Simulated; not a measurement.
# ScAl3: one candidate structure

Aim: relax ScAl3 from this start, Cu3Pd type (P4/mmm, No. 123), and see where it ends.

Computed with an electronic-structure code (DFT PBE, scalar-relativistic, plane waves, PAW, unless a step's input says otherwise).

## (1) The starting structure

It takes space group P4/mmm (No. 123, tetragonal). Conventional cell: a = 4.073 Å, b = 4.073 Å, c = 4.031 Å, α = 90.00°, β = 90.00°, γ = 90.00°. Sc (site symmetry 4/mmm) is surrounded by 12 Al at 2.87 to 2.88 Å. Around Al (site symmetry mmm) lie 4 Sc at 2.87 Å and 8 Al at 2.87 to 2.88 Å. Al (site symmetry 4/mmm) has 8 Al at 2.87 Å and 4 Sc at 2.88 Å as nearest neighbours.

As a file:

```
Sc Al
1.0
     4.07263    0.00000    0.00000
     0.00000    4.07263    0.00000
     0.00000    0.00000    4.03077
Sc Al
1 3
Direct
  0.00000 0.00000 0.00000
  0.00000 0.50000 0.50000
  0.50000 0.00000 0.50000
  0.50000 0.50000 0.00000
```

## (2) Probe: one point at the start

Input file input.yaml:

```yaml
crystal:
  lattice:
    - [4.0726318961, 0.0, 0.0]
    - [0.0, 4.0726318961, 0.0]
    - [0.0, 0.0, 4.0307709245]
  atoms:
    - { symbol: Sc, position: [0.0, 0.0, 0.0] }
    - { symbol: Al, position: [0.0, 0.5, 0.5] }
    - { symbol: Al, position: [0.5, 0.0, 0.5] }
    - { symbol: Al, position: [0.5, 0.5, 0.0] }
basis:
  ecutwfc: 420
kpoints:
  mp_grid: { grid: [4, 4, 4] }
hamiltonian:
  xc: pbe
scf:
  occupations: { method: gaussian, width: 0.1 }
  lower_state_search: "off"
output:
  forces: true
  stress: true
  eigenvalues: true
```

The run is started by

```sh
> dft run input.yaml --threads 1 --pin off --max-ram 2560MiB --backend cpu --events-out ev --progress --plain --runs-dir out
```

The log of the run, cut to the lines that bear on the results:

```text
Warning: RAYON_NUM_THREADS=1 ignored (pool sized by the plan → 1); use --threads N
[...]
Pseudopotentials: kind: paw
Pseudopotential: Sc, paw, valence charge 11, recommended cutoff 420 eV (normal), Sc.paw
Pseudopotential: Al, paw, valence charge 3, recommended cutoff 420 eV (normal), Al.paw
Functional definition: PBE
[...]
Crystal: 4 atoms, lattice volume = 66.856 Å³
Basis set: ecut = 420 eV, 1341 PW (Γ), exchange–correlation on 60×60×54 points (8 copies of the dense FFT grid, shifted against one another)
Bands: 14, of which v1, the nominal top of the filled ones, is band 10 counted from 1 (9 counted from 0)
Symmetry: 16 space group operations
Space group: P4/mmm (ITA 123), of the structure as read, at distance tolerance 4.1e-5 Å
k-points: 18 of 64
[...]
SCF iter   1: F=—  HF=-3749.991383 eV  |F-HF|=—  |Δ(HF+E_count)|=         —  Δρ=2.57e-3  dr2=1.19e-2  ethr=1.77e-3  ⟨swp⟩=5.2  Hψ=1423  notcnv=0
[...]
SCF iter   6: F=-3749.988836 eV  HF=-3749.988836 eV  |F-HF|=1.22e-9  |Δ(HF+E_count)|=   3.07e-9  Δρ=2.12e-6  dr2=2.95e-9  ethr=5.00e-10  ⟨swp⟩=4.3  Hψ=984  notcnv=0
[...]
SCF converged after 6 iterations
Free energy (F): -3749.988836 eV
[...]
E sigma→0 (E₀):  -3749.977839 eV
Entropy (-TS):   -0.021993 eV (-5.498 meV/atom)
Fermi energy:    9.523577 eV
[...]
--- Forces (eV/Å), atoms counted from 1 ---
  atom   1  Sc     0.00000000     0.00000000     0.00000000
  atom   2  Al    -0.00000000     0.00000000     0.00000000
  atom   3  Al    -0.00000000    -0.00000000     0.00000000
  atom   4  Al     0.00000000    -0.00000000     0.00000000
[...]
--- Stress (GPa, compression-positive) ---
        3.107582      -0.000000       0.000000
       -0.000000       3.107582      -0.000000
        0.000000      -0.000000       3.782800
  P = ⅓ Tr σ = 3.3327 GPa (33.327 kbar)
--- Band table (eV; the first three rows and the last of 18) ---
  k-point 0: bands = ["-39.4135", "-18.1287", "-18.1287", "-18.1173", "-0.6449", "6.7817", "6.8913", "7.6169", "7.6169", "7.7624", "10.7499", "10.7726", "10.8123", "10.8123"]
[...]
```

Wall time 1.2 s (1 thread of Arm Neoverse V1, shared host); peak memory 0.3 GiB.

The probe gives pressure 3.3 GPa, largest force 0.00 eV/Å, gap on this mesh none (metal). By this gap the next run takes a mesh of 12×12×12.

## (3) The relaxation

Changes to input.yaml since step 2:

```diff
@@ -13,3 +13,3 @@
 kpoints:
-  mp_grid: { grid: [4, 4, 4] }
+  mp_grid: { grid: [12, 12, 12] }
 hamiltonian:
@@ -18,3 +18,2 @@
   occupations: { method: gaussian, width: 0.1 }
-  lower_state_search: "off"
 output:
@@ -23 +22,6 @@
   eigenvalues: true
+relax:
+  adjacent_minimum: "off"
+  f_tol: 0.01
+  max_steps: 80
+  cell: { stress_tol: 0.05 }
```

The run is started by

```sh
> dft run input.yaml --threads 1 --pin off --max-ram 2560MiB --backend cpu --events-out ev --progress --plain --runs-dir out
```

The log of the run:

```text
Warning: RAYON_NUM_THREADS=1 ignored (pool sized by the plan → 1); use --threads N
Engine: dft, aarch64-unknown-linux-gnu
Pseudopotentials: kind: paw
Pseudopotential: Sc, paw, valence charge 11, recommended cutoff 420 eV (normal), Sc.paw
Pseudopotential: Al, paw, valence charge 3, recommended cutoff 420 eV (normal), Al.paw
Functional definition: PBE
  parameter kappa = 0.804
  parameter beta = 0.06672455060314922
  exchange = pbe_x(kappa = kappa, mu = beta*pi^2/3)
  correlation = pbe_c(beta = beta)
Crystal: 4 atoms, lattice volume = 66.856 Å³
Basis set: ecut = 420 eV, 1341 PW (Γ), exchange–correlation on 60×60×54 points (8 copies of the dense FFT grid, shifted against one another)
Bands: 14, of which v1, the nominal top of the filled ones, is band 10 counted from 1 (9 counted from 0)
Symmetry: 16 space group operations
Space group: P4/mmm (ITA 123), of the structure as read, at distance tolerance 4.1e-5 Å
k-points: 196 of 1728
Non-local potential: Sc, projectors of the file, l = 0: 3, l = 1: 2, l = 2: 3, l = 3: 1
Non-local potential: Al, projectors of the file, l = 0: 2, l = 1: 2, l = 2: 1
PAW form: soft (Blöchl's): semilocal exchange-correlation on the pseudo side does not see the compensation charge
PAW one-centre angular grid: Sc, 590 points (default); XC on 64 Gauss nodes
PAW one-centre angular grid: Al, 110 points (default); XC on 64 Gauss nodes
Initial density: superposition of atomic densities (neutral atoms: chi_scale 0, normalization atom), corrected by the library's trained network
Initial wavefunctions: pseudopotential atomic-orbital guess
Functional: x = pbe(κ = 0.804, μ = 0.2195149727645171), c = pbe(β = 0.06672455060314922)
SCF iter   1: F=—  HF=-3750.116397 eV  |F-HF|=—  |Δ(HF+E_count)|=         —  Δρ=2.79e-3  dr2=1.58e-2  ethr=1.77e-3  ⟨swp⟩=5.4  Hψ=16074  notcnv=0
preconditioner: auto → Kerker (q_TF=auto, 2.231 Å⁻¹)  [metal: Δε(μ)=0.038 eV  Ē_g=5.644 eV  σ=0.100 eV  W_gap=0.21  n_scr=18 (ndim 8)  ℏωp=15.7 eV  f_vac=0.000  D(μ)=1.21/eV (n_scr^D=6)]
SCF iter   2: F=—  HF=-3750.113432 eV  |F-HF|=—  |Δ(HF+E_count)|=   2.96e-3  Δρ=1.45e-3  dr2=3.49e-3  ethr=7.91e-5  ⟨swp⟩=1.0  Hψ=4312  notcnv=0
SCF iter   3: F=—  HF=-3750.112531 eV  |F-HF|=—  |Δ(HF+E_count)|=   9.01e-4  Δρ=5.36e-4  dr2=5.10e-4  ethr=1.75e-5  ⟨swp⟩=2.2  Hψ=3857  notcnv=0
SCF iter   4: F=—  HF=-3750.112388 eV  |F-HF|=—  |Δ(HF+E_count)|=   1.43e-4  Δρ=1.00e-4  dr2=7.39e-6  ethr=2.55e-6  ⟨swp⟩=2.0  Hψ=3821  notcnv=0
SCF iter   5: F=—  HF=-3750.112462 eV  |F-HF|=—  |Δ(HF+E_count)|=   7.42e-5  Δρ=1.88e-5  dr2=1.60e-7  ethr=3.70e-8  ⟨swp⟩=2.1  Hψ=3683  notcnv=0
SCF iter   6: F=-3750.112462 eV  HF=-3750.112462 eV  |F-HF|=2.69e-10  |Δ(HF+E_count)|=   3.78e-8  Δρ=2.56e-6  dr2=3.40e-9  ethr=5.00e-10  ⟨swp⟩=4.8  Hψ=11041  notcnv=0
SCF 1 converged in 6 iterations: F = -3750.112462 eV  dr2 = 3.40e-9
relax step   1: F+E_penalty+E_count = -3750.11246213 eV  Δ(F+E_penalty+E_count) = +0.000e0 eV  max|allowed force component| = 1.132e-29 eV/Å  Δτ_max = 0.0000 Å  P = +3.232 GPa  Ω = 66.856 Å³  (6 SCF iters, dr2 threshold 1.00e-7 eV, accepted)
Crystal: 4 atoms, lattice volume = 70.637 Å³
Basis set: ecut = 420 eV, 1357 PW (Γ), exchange–correlation on 60×60×54 points (8 copies of the dense FFT grid, shifted against one another)
Initial density: handed on by an earlier stage of this run
Initial wavefunctions: those handed on with the density
iter 1 solved again at ethr=5.75e-5 eV; its pass at ethr=3.10e-3 eV (dr2=1.15e-2 eV) is discarded
SCF iter   1: F=—  HF=-3750.130436 eV  |F-HF|=—  |Δ(HF+E_count)|=         —  Δρ=2.48e-3  dr2=1.15e-2  ethr=5.75e-5  ⟨swp⟩=1.0  Hψ=20307  notcnv=0
preconditioner: auto → Kerker (q_TF=auto, 2.211 Å⁻¹)  [metal: Δε(μ)=0.008 eV  Ē_g=5.495 eV  σ=0.100 eV  W_gap=0.04  n_scr=18 (ndim 8)  ℏωp=15.3 eV  f_vac=0.000  D(μ)=1.47/eV (n_scr^D=6)]
SCF iter   2: F=—  HF=-3750.127823 eV  |F-HF|=—  |Δ(HF+E_count)|=   2.61e-3  Δρ=1.16e-3  dr2=2.10e-3  ethr=5.75e-5  ⟨swp⟩=2.1  Hψ=3244  notcnv=0
SCF iter   3: F=—  HF=-3750.127005 eV  |F-HF|=—  |Δ(HF+E_count)|=   8.18e-4  Δρ=4.68e-4  dr2=3.36e-4  ethr=1.05e-5  ⟨swp⟩=2.1  Hψ=3789  notcnv=0
SCF iter   4: F=—  HF=-3750.127058 eV  |F-HF|=—  |Δ(HF+E_count)|=   5.23e-5  Δρ=1.04e-4  dr2=8.98e-6  ethr=1.68e-6  ⟨swp⟩=2.0  Hψ=3769  notcnv=0
SCF iter   5: F=-3750.127055 eV  HF=-3750.127055 eV  |F-HF|=4.96e-8  |Δ(HF+E_count)|=   2.87e-6  Δρ=1.60e-5  dr2=1.49e-7  ethr=2.00e-9  ⟨swp⟩=3.2  Hψ=11373  notcnv=0
SCF 2 converged in 5 iterations: F = -3750.127055 eV  dr2 = 1.49e-7
relax step   2: F+E_penalty+E_count = -3750.12705485 eV  Δ(F+E_penalty+E_count) = -1.459e-2 eV  max|allowed force component| = 1.997e-30 eV/Å  Δτ_max = 0.0000 Å  P = -1.720 GPa  Ω = 70.637 Å³  energy of the carried Pulay correction = -1.434e-3 eV  (5 SCF iters, dr2 threshold 4.00e-7 eV, accepted)
Crystal: 4 atoms, lattice volume = 69.284 Å³
iter 1 solved again at ethr=6.22e-6 eV; its pass at ethr=3.10e-3 eV (dr2=1.24e-3 eV) is discarded
SCF iter   1: F=—  HF=-3750.136901 eV  |F-HF|=—  |Δ(HF+E_count)|=         —  Δρ=8.69e-4  dr2=1.37e-3  ethr=6.22e-6  ⟨swp⟩=2.0  Hψ=18278  notcnv=0
preconditioner: auto → Kerker (q_TF=auto, 2.218 Å⁻¹)  [metal: Δε(μ)=0.033 eV  Ē_g=5.532 eV  σ=0.100 eV  W_gap=0.18  n_scr=18 (ndim 8)  ℏωp=15.5 eV  f_vac=0.000  D(μ)=1.33/eV (n_scr^D=6)]
SCF iter   2: F=—  HF=-3750.136589 eV  |F-HF|=—  |Δ(HF+E_count)|=   3.12e-4  Δρ=4.13e-4  dr2=2.57e-4  ethr=6.22e-6  ⟨swp⟩=2.1  Hψ=3295  notcnv=0
SCF iter   3: F=—  HF=-3750.136627 eV  |F-HF|=—  |Δ(HF+E_count)|=   3.74e-5  Δρ=1.61e-4  dr2=3.88e-5  ethr=1.29e-6  ⟨swp⟩=2.2  Hψ=3833  notcnv=0
SCF iter   4: F=—  HF=-3750.136613 eV  |F-HF|=—  |Δ(HF+E_count)|=   1.32e-5  Δρ=3.48e-5  dr2=9.54e-7  ethr=1.94e-7  ⟨swp⟩=2.1  Hψ=3779  notcnv=0
SCF iter   5: F=-3750.136613 eV  HF=-3750.136613 eV  |F-HF|=1.63e-9  |Δ(HF+E_count)|=   3.16e-7  Δρ=4.86e-6  dr2=1.26e-8  ethr=2.00e-9  ⟨swp⟩=5.1  Hψ=11937  notcnv=0
SCF 3 converged in 5 iterations: F = -3750.136613 eV  dr2 = 1.26e-8
relax step   3: F+E_penalty+E_count = -3750.13661312 eV  Δ(F+E_penalty+E_count) = -9.558e-3 eV  max|allowed force component| = 2.342e-31 eV/Å  Δτ_max = 0.0000 Å  P = -0.111 GPa  Ω = 69.284 Å³  energy of the carried Pulay correction = -9.297e-4 eV  (5 SCF iters, dr2 threshold 4.00e-7 eV, accepted)
Crystal: 4 atoms, lattice volume = 69.198 Å³
iter 1 solved again at ethr=2.83e-8 eV; its pass at ethr=3.10e-3 eV (dr2=5.65e-6 eV) is discarded
SCF iter   1: F=—  HF=-3750.136547 eV  |F-HF|=—  |Δ(HF+E_count)|=         —  Δρ=5.84e-5  dr2=6.03e-6  ethr=2.83e-8  ⟨swp⟩=2.0  Hψ=18411  notcnv=0
preconditioner: auto → Kerker (q_TF=auto, 2.218 Å⁻¹)  [metal: Δε(μ)=0.041 eV  Ē_g=5.545 eV  σ=0.100 eV  W_gap=0.23  n_scr=18 (ndim 8)  ℏωp=15.5 eV  f_vac=0.000  D(μ)=1.35/eV (n_scr^D=6)]
SCF iter   2: F=—  HF=-3750.136680 eV  |F-HF|=—  |Δ(HF+E_count)|=   1.33e-4  Δρ=2.63e-5  dr2=1.02e-6  ethr=2.83e-8  ⟨swp⟩=2.3  Hψ=3587  notcnv=0
SCF iter   3: F=—  HF=-3750.136679 eV  |F-HF|=—  |Δ(HF+E_count)|=   4.05e-7  Δρ=1.16e-5  dr2=2.01e-7  ethr=5.11e-9  ⟨swp⟩=2.1  Hψ=3749  notcnv=0
SCF iter   4: F=-3750.136679 eV  HF=-3750.136679 eV  |F-HF|=3.06e-9  |Δ(HF+E_count)|=   6.78e-8  Δρ=2.58e-6  dr2=5.42e-9  ethr=2.78e-10  ⟨swp⟩=4.0  Hψ=8483  notcnv=0
SCF 4 converged in 4 iterations: F = -3750.136679 eV  dr2 = 5.42e-9
relax step   4: F+E_penalty+E_count = -3750.13667927 eV  Δ(F+E_penalty+E_count) = -6.616e-5 eV  max|allowed force component| = 2.588e-31 eV/Å  Δτ_max = 0.0000 Å  P = -0.002 GPa  Ω = 69.198 Å³  energy of the carried Pulay correction = -8.973e-4 eV  (4 SCF iters, dr2 threshold 5.56e-8 eV, accepted)
Basis set: ecut = 420 eV, 1357 PW (Γ), exchange–correlation on 60×60×60 points (8 copies of the dense FFT grid, shifted against one another)
Initial wavefunctions: pseudopotential atomic-orbital guess (no wavefunctions were taken with the density)
iter 1 solved again at ethr=1.59e-8 eV; its pass at ethr=3.10e-3 eV (dr2=3.18e-6 eV) is discarded
SCF iter   1: F=—  HF=-3750.137678 eV  |F-HF|=—  |Δ(HF+E_count)|=         —  Δρ=4.34e-5  dr2=1.47e-7  ethr=1.59e-8  ⟨swp⟩=2.9  Hψ=23003  notcnv=0
preconditioner: auto → Kerker (q_TF=auto, 2.218 Å⁻¹)  [metal: Δε(μ)=0.041 eV  Ē_g=5.546 eV  σ=0.100 eV  W_gap=0.22  n_scr=18 (ndim 8)  ℏωp=15.5 eV  f_vac=0.000  D(μ)=1.35/eV (n_scr^D=6)]
SCF iter   2: F=—  HF=-3750.137732 eV  |F-HF|=—  |Δ(HF+E_count)|=   5.39e-5  Δρ=2.28e-5  dr2=4.34e-8  ethr=7.33e-10  ⟨swp⟩=2.3  Hψ=4453  notcnv=0
SCF iter   3: F=—  HF=-3750.137732 eV  |F-HF|=—  |Δ(HF+E_count)|=   2.63e-7  Δρ=2.94e-6  dr2=9.71e-10  ethr=2.17e-10  ⟨swp⟩=2.1  Hψ=4117  notcnv=0
SCF iter   4: F=—  HF=-3750.137732 eV  |F-HF|=—  |Δ(HF+E_count)|=   3.68e-9  Δρ=4.61e-7  dr2=1.06e-10  ethr=4.85e-12  ⟨swp⟩=2.4  Hψ=4408  notcnv=0
SCF iter   5: F=-3750.137732 eV  HF=-3750.137732 eV  |F-HF|=4.55e-13  |Δ(HF+E_count)|=  6.00e-11  Δρ=6.70e-8  dr2=2.74e-12  ethr=1.00e-12  ⟨swp⟩=4.0  Hψ=8436  notcnv=0
SCF 5 converged in 5 iterations: F = -3750.137732 eV  dr2 = 2.74e-12
relax step   5: F+E_penalty+E_count = -3750.13773187 eV  Δ(F+E_penalty+E_count) = -1.053e-3 eV  max|allowed force component| = 1.695e-31 eV/Å  Δτ_max = 0.0000 Å  P = +0.017 GPa  Ω = 69.198 Å³  stress off target by 2.17e-2 GPa  SCF on the basis re-selected at this cell (its energy is not comparable with the rows above)  (5 SCF iters)
basis re-selected at this cell: Δ(F+E_penalty+E_count) = -1.053e-3 eV, ΔP = +0.019 GPa vs the last step (what re-selecting the basis moved, of the pressure what is left beyond the Pulay correction that the steps carried, after the strain that the cell walked since its last selection, with what the two solves' SCF thresholds leave and, on support functions, any second-order correction that the steps lacked; it is no measure of the basis error at this ecutwfc). The dense FFT grid was sized anew with the basis: this SCF ran on 30×30×30 points, the steps before it on 30×30×27, so part of this shift can come from that change (see relax.cell in the input reference). This SCF's stress stands 2.17e-2 GPa from its target on what of the cell is left free (relax.cell.stress_tol is 5.00e-2 GPa) and its largest allowed force component is 1.69e-31 eV/Å (relax.f_tol is 1.00e-2 eV/Å): within both
SCF converged after 5 iterations
Free energy (F): -3750.137732 eV
Harris-Foulkes:  -3750.137732 eV  (|F-HF|=4.55e-13)
Internal energy: -3750.130971 eV  (E = F + TS)
E sigma→0 (E₀):  -3750.134351 eV
Entropy (-TS):   -0.006761 eV (-1.690 meV/atom)
Fermi energy:    9.127955 eV
--- Per-component energies (eV) ---
  E_band       = -127.882203
  E_kinetic    = 332.463033
  E_local      = -1011.433599  (includes V_loc(G=0)·N_el)
  E_nonlocal   = 114.684531
  E_hartree    = 391.270966
  E_xc         = -224.827843
  E_vxc        = -217.815276  (∫ρ·V_xc dr)
  E_paw        = -2358.434473  (= ΣΔE_a)
  E_vpaw       = -128.322812  (= ΣTr[D̂ρ^β])
  E_aug_tail   = 0.000003  (compensation charges beyond the density's cutoff)
  E_ewald      = -993.853588
  E_smearing   = -0.006761  (= −TS)
  E_closure    = -0.000000  (closes the sum)
  Σ components = -3750.137732   (vs F -3750.137732, Δ=0.00e0)
--- Forces (eV/Å), atoms counted from 1 ---
  atom   1  Sc    -0.00000000     0.00000000     0.00000000
  atom   2  Al    -0.00000000     0.00000000     0.00000000
  atom   3  Al     0.00000000     0.00000000     0.00000000
  atom   4  Al    -0.00000000    -0.00000000     0.00000000
  max |Σ_I F_I| component: 3.08e-31 eV/Å
--- Stress (GPa, compression-positive) ---
        0.014677      -0.000000      -0.000000
       -0.000000       0.014677       0.000000
       -0.000000       0.000000       0.021663
  P = ⅓ Tr σ = 0.0170 GPa (0.170 kbar)
--- Band table (eV; the first three rows and the last of 196) ---
  k-point 0: bands = ["-39.9088", "-18.6062", "-18.6062", "-18.6061", "-0.8474", "6.5025", "6.5030", "7.2999", "7.2999", "7.3006", "10.3647", "10.4044", "10.4046", "10.4046"]
  k-point 1: bands = ["-39.9087", "-18.6082", "-18.6060", "-18.6060", "-0.7841", "5.9067", "6.5529", "7.3090", "7.3090", "7.7229", "10.3647", "10.3647", "10.4243", "10.6353"]
  k-point 2: bands = ["-39.9085", "-18.6138", "-18.6056", "-18.6056", "-0.5955", "4.9662", "6.7014", "7.3329", "7.3329", "8.2577", "10.2709", "10.2709", "10.4800", "11.2673"]
  k-point 195: bands = ["-39.9054", "-18.6283", "-18.6283", "-18.6283", "4.3317", "4.3317", "4.3317", "4.6847", "6.1631", "6.1631", "6.1634", "10.0341", "11.6926", "11.6929"]
--- Relaxed structure (4 steps of the walk, 4 accepted, 1 SCFs on fresh bases) ---
  F+E_penalty+E_count = -3750.13773187 eV   max|allowed force component| = 1.695e-31 eV/Å   (the final SCF, on the basis selected at the relaxed cell)
  cell:  # Å, volume = 69.1980 Å³
    - [4.105552731092561, 4.831435373347892e-35, -5.676936727470117e-34]
    - [-3.3820047613435245e-34, 4.105552731092561, 7.247153060021838e-35]
    - [-5.618585860729436e-34, 7.172662441629112e-35, 4.10534895202749]
  atoms:
    - { symbol: Sc, position: [-3.879909148366231e-33, -1.2930740675892748e-36, -3.155802818393502e-36] }
    - { symbol: Al, position: [3.935823056485293e-33, 0.5, 0.5000000000000001] }
    - { symbol: Al, position: [0.5, 2.0135010481032998e-35, 0.5000000000000001] }
    - { symbol: Al, position: [0.5, 0.5, 3.182778607761756e-36] }
```

It took 56 s on 1 thread of Arm Neoverse V1, shared host; peak memory 0.46 GiB.

Relaxation path:

| step | energy from step 1 (eV/cell) | largest force component (eV/Å) | pressure (GPa) | volume (Å³) |
| --- | --- | --- | --- | --- |
| 1 | 0.0000 | 0.0000 | 3.23 | 66.86 |
| 2 | -0.0146 | 0.0000 | -1.72 | 70.64 |
| 3 | -0.0242 | 0.0000 | -0.11 | 69.28 |
| 4 | -0.0242 | 0.0000 | 0.00 | 69.20 |
| 5 | -0.0253 | 0.0000 | 0.02 | 69.20 |

Step 1 is the start. Step 5 repeats the geometry before it on a plane-wave basis chosen anew for that cell, so its energy need not be comparable with the rows above.

|  | before | after | change |
| --- | --- | --- | --- |
| a (Å) | 4.073 | 4.106 | +0.8 % |
| b (Å) | 4.073 | 4.106 | +0.8 % |
| c (Å) | 4.031 | 4.105 | +1.9 % |
| volume (Å³/atom) | 16.71 | 17.30 | +3.5 % |
| shortest distance (Å) | 2.865 | 2.903 | +1.3 % |
| space group (0.01 Å) | P4/mmm | Pm-3m | changed |

## (4) Variant: mp_grid.shift [0.5, 0.5, 0.5], eigensolver.kind davidson, n_extra_bands 16

Input file input.yaml:

```yaml
crystal:
  lattice:
    - [4.1055527311, 0.0, 0.0]
    - [0.0, 4.1055527311, 0.0]
    - [0.0, 0.0, 4.105348952]
  atoms:
    - { symbol: Sc, position: [0.0, 0.0, 0.0] }
    - { symbol: Al, position: [0.0, 0.5, 0.5] }
    - { symbol: Al, position: [0.5, 0.0, 0.5] }
    - { symbol: Al, position: [0.5, 0.5, 0.0] }
basis:
  ecutwfc: 420
kpoints:
  mp_grid: { grid: [12, 12, 12], shift: [0.5, 0.5, 0.5] }
hamiltonian:
  xc: pbe
scf:
  occupations: { method: gaussian, width: 0.1 }
  eigensolver: { kind: davidson }
  n_extra_bands: 16
output:
  forces: true
  eigenvalues: true
  stress: true
```

The run is started by

```sh
> dft run input.yaml --threads 1 --pin off --max-ram 2560MiB --backend cpu --events-out ev --progress --plain --runs-dir out
```

The log of the run, cut to the lines that bear on the results:

```text
Warning: 32 symmetry operations that the atoms keep within the bar at which the run's group was sought (crystal.symmetry.tolerance 1.0e-5, or twice it) were not taken beside the 16 unitary ones that the detection took (of a slab, those that keep its plane). If the more symmetric cell is [...]
Warning: RAYON_NUM_THREADS=1 ignored (pool sized by the plan → 1); use --threads N
scf.n_extra_bands = 16 over 10 filled bands (N_el = 20.0): the run solves 26 bands
[...]
Pseudopotentials: kind: paw
Pseudopotential: Sc, paw, valence charge 11, recommended cutoff 420 eV (normal), Sc.paw
Pseudopotential: Al, paw, valence charge 3, recommended cutoff 420 eV (normal), Al.paw
Functional definition: PBE
[...]
Crystal: 4 atoms, lattice volume = 69.198 Å³
Basis set: ecut = 420 eV, 1357 PW (Γ), exchange–correlation on 60×60×60 points (8 copies of the dense FFT grid, shifted against one another)
Bands: 26, of which v1, the nominal top of the filled ones, is band 10 counted from 1 (9 counted from 0)
Symmetry: 16 space group operations
Space group: P4/mmm (ITA 123), of the structure as read, at distance tolerance 4.1e-5 Å
k-points: 126 of 1728
[...]
SCF iter   1: F=—  HF=-3750.139698 eV  |F-HF|=—  |Δ(HF+E_count)|=         —  Δρ=2.60e-3  dr2=1.41e-2  ethr=1.77e-3  ⟨swp⟩=9.2  Hψ=16228  notcnv=0
[...]
SCF iter   6: F=-3750.136616 eV  HF=-3750.136616 eV  |F-HF|=5.32e-10  |Δ(HF+E_count)|=   1.62e-8  Δρ=1.53e-6  dr2=9.69e-10  ethr=7.39e-11  ⟨swp⟩=4.1  Hψ=6109  notcnv=0  defer=1
[...]
SCF converged after 6 iterations
Free energy (F): -3750.136616 eV
[...]
E sigma→0 (E₀):  -3750.132925 eV
Entropy (-TS):   -0.007383 eV (-1.846 meV/atom)
Fermi energy:    9.127433 eV
[...]
--- Forces (eV/Å), atoms counted from 1 ---
  atom   1  Sc    -0.00000000     0.00000000     0.00000000
  atom   2  Al     0.00000000    -0.00000000     0.00000000
  atom   3  Al     0.00000000    -0.00000000     0.00000000
  atom   4  Al     0.00000000     0.00000000     0.00000000
[...]
--- Stress (GPa, compression-positive) ---
        0.001198       0.000000       0.000000
        0.000000       0.001198       0.000000
        0.000000       0.000000       0.008127
  P = ⅓ Tr σ = 0.0035 GPa (0.035 kbar)
--- Band table (eV; the first three rows and the last of 126) ---
[... band rows left out ...]
[...]
```

Run time: 13 s. Hardware: 1 thread of Arm Neoverse V1, shared host; peak memory 0.39 GiB.

```tsv
run	ending	energy change	pressure (GPa)	gap (eV)	force (eV/Å)	cycles	time
step 3	converged	0	0.0	0.00	0.00	-	56 s
variant	converged	+0.3 meV/atom	0.0	0.00	0.00	6	13 s
```

Changing the k-point mesh, solver and band count leaves the energy as it was (+0.3 meV/atom).

## (5) Results

Formation energies count from the elements, computed with the same settings in runs not shown here.

```
                          quantity                                                                      value
                              cell  a = 4.105 Å, b = 4.105 Å, c = 4.105 Å, α = 90.00°, β = 90.00°, γ = 90.00°
                       space group                                                            Pm-3m (No. 221)
                            volume                                                              17.30 Å³/atom
                   gap on the mesh                                                               none (metal)
formation energy from the elements                                                             -0.453 eV/atom
```

What this shows: The structure ended in another space group than at the start: P4/mmm to Pm-3m. With -0.45 eV/atom it lies under the elements, which doesn't yet make it stable against other compounds of them.
